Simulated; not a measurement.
# C: which structure is lowest

Aim: relax 2 candidate structures of C by the same steps and rank them by energy.

Program: an electronic-structure code. Level of theory: DFT PBE, scalar-relativistic, plane waves, PAW. These are calculated values, not measurements.

## 1. The structure to begin with

Symmetry: P2_13, No. 198, cubic system. The conventional cell has a = 3.701 Å, b = 3.701 Å, c = 3.701 Å, α = 90.00°, β = 90.00°, γ = 90.00°. C (site symmetry 3) is surrounded by 12 C at 2.48 to 2.79 Å.

Structure file:

```cif
data_structure
_symmetry_space_group_name_H-M 'P 1'
_symmetry_Int_Tables_number 1
_cell_length_a 3.7011
_cell_length_b 3.7011
_cell_length_c 3.7011
_cell_angle_alpha 90.000
_cell_angle_beta 90.000
_cell_angle_gamma 90.000
_cell_volume 50.70
loop_
_atom_site_label
_atom_site_type_symbol
_atom_site_fract_x
_atom_site_fract_y
_atom_site_fract_z
_atom_site_occupancy
C1 C 0.03000 0.03000 0.03000 1
C2 C 0.47000 0.97000 0.53000 1
C3 C 0.53000 0.47000 0.97000 1
C4 C 0.97000 0.53000 0.47000 1
```

This is candidate A: N type (P2_13, No. 198).

## 2. Probe: one point at the start (candidate A)

The input, input.yaml:

```yaml
crystal:
  lattice:
    - [3.7010749381, 0.0, 0.0]
    - [0.0, 3.7010749381, 0.0]
    - [0.0, 0.0, 3.7010749381]
  atoms:
    - { symbol: C, position: [0.03, 0.03, 0.03] }
    - { symbol: C, position: [0.47, 0.97, 0.53] }
    - { symbol: C, position: [0.53, 0.47, 0.97] }
    - { symbol: C, position: [0.97, 0.53, 0.47] }
basis:
  ecutwfc: 420
kpoints:
  mp_grid: { grid: [6, 6, 6] }
hamiltonian:
  xc: pbe
scf:
  occupations: { method: gaussian, width: 0.1 }
  lower_state_search: "off"
output:
  forces: true
  stress: true
  eigenvalues: true
```

Output, cut to the lines that bear on the results:

```text
Warning: RAYON_NUM_THREADS=1 ignored (pool sized by the plan → 1); use --threads N
[...]
Pseudopotentials: kind: paw
Pseudopotential: C, paw, valence charge 4, recommended cutoff 420 eV (normal), C.paw
Functional definition: PBE
[...]
Crystal: 4 atoms, lattice volume = 50.697 Å³
Basis set: ecut = 420 eV, 1021 PW (Γ), exchange–correlation on 50×50×50 points (8 copies of the dense FFT grid, shifted against one another)
Bands: 12, of which v1, the nominal top of the filled ones, is band 8 counted from 1 (7 counted from 0)
Symmetry: 12 space group operations
Space group: P213 (ITA 198), of the structure as read, at distance tolerance 3.7e-5 Å
k-points: 24 of 216 (time reversal used)
[...]
SCF converged after 6 iterations
Free energy (F): -982.933763 eV
[...]
E sigma→0 (E₀):  -982.926430 eV
Entropy (-TS):   -0.014667 eV (-3.667 meV/atom)
Fermi energy:    3.270751 eV
[...]
--- Forces (eV/Å), atoms counted from 1 ---
  atom   1  C      0.74608310     0.74608310     0.74608310
  atom   2  C     -0.74608310    -0.74608310     0.74608310
  atom   3  C      0.74608310    -0.74608310    -0.74608310
  atom   4  C     -0.74608310     0.74608310    -0.74608310
[...]
--- Stress (GPa, compression-positive) ---
      -31.156017       0.000000      -0.000000
        0.000000     -31.156017       0.000000
       -0.000000       0.000000     -31.156017
  P = ⅓ Tr σ = -31.1560 GPa (-311.560 kbar)
--- Band table (eV; the first three rows and the last of 24) ---
  k-point 0: bands = ["-9.8064", "-3.3282", "-3.3282", "-3.3282", "0.2070", "0.2070", "0.2070", "4.7387", "4.7387", "4.7387", "5.0358", "5.0358"]
[...]
```

It took 1 s on 1 thread of an x86-64 CPU, shared host; peak memory 0.37 GiB.

The probe gives pressure -31.2 GPa, largest force 1.29 eV/Å, gap on this mesh none (metal). With stress or forces this large, a rough relaxation on a coarse mesh goes ahead of the careful one.

[end of part 1 of 4]
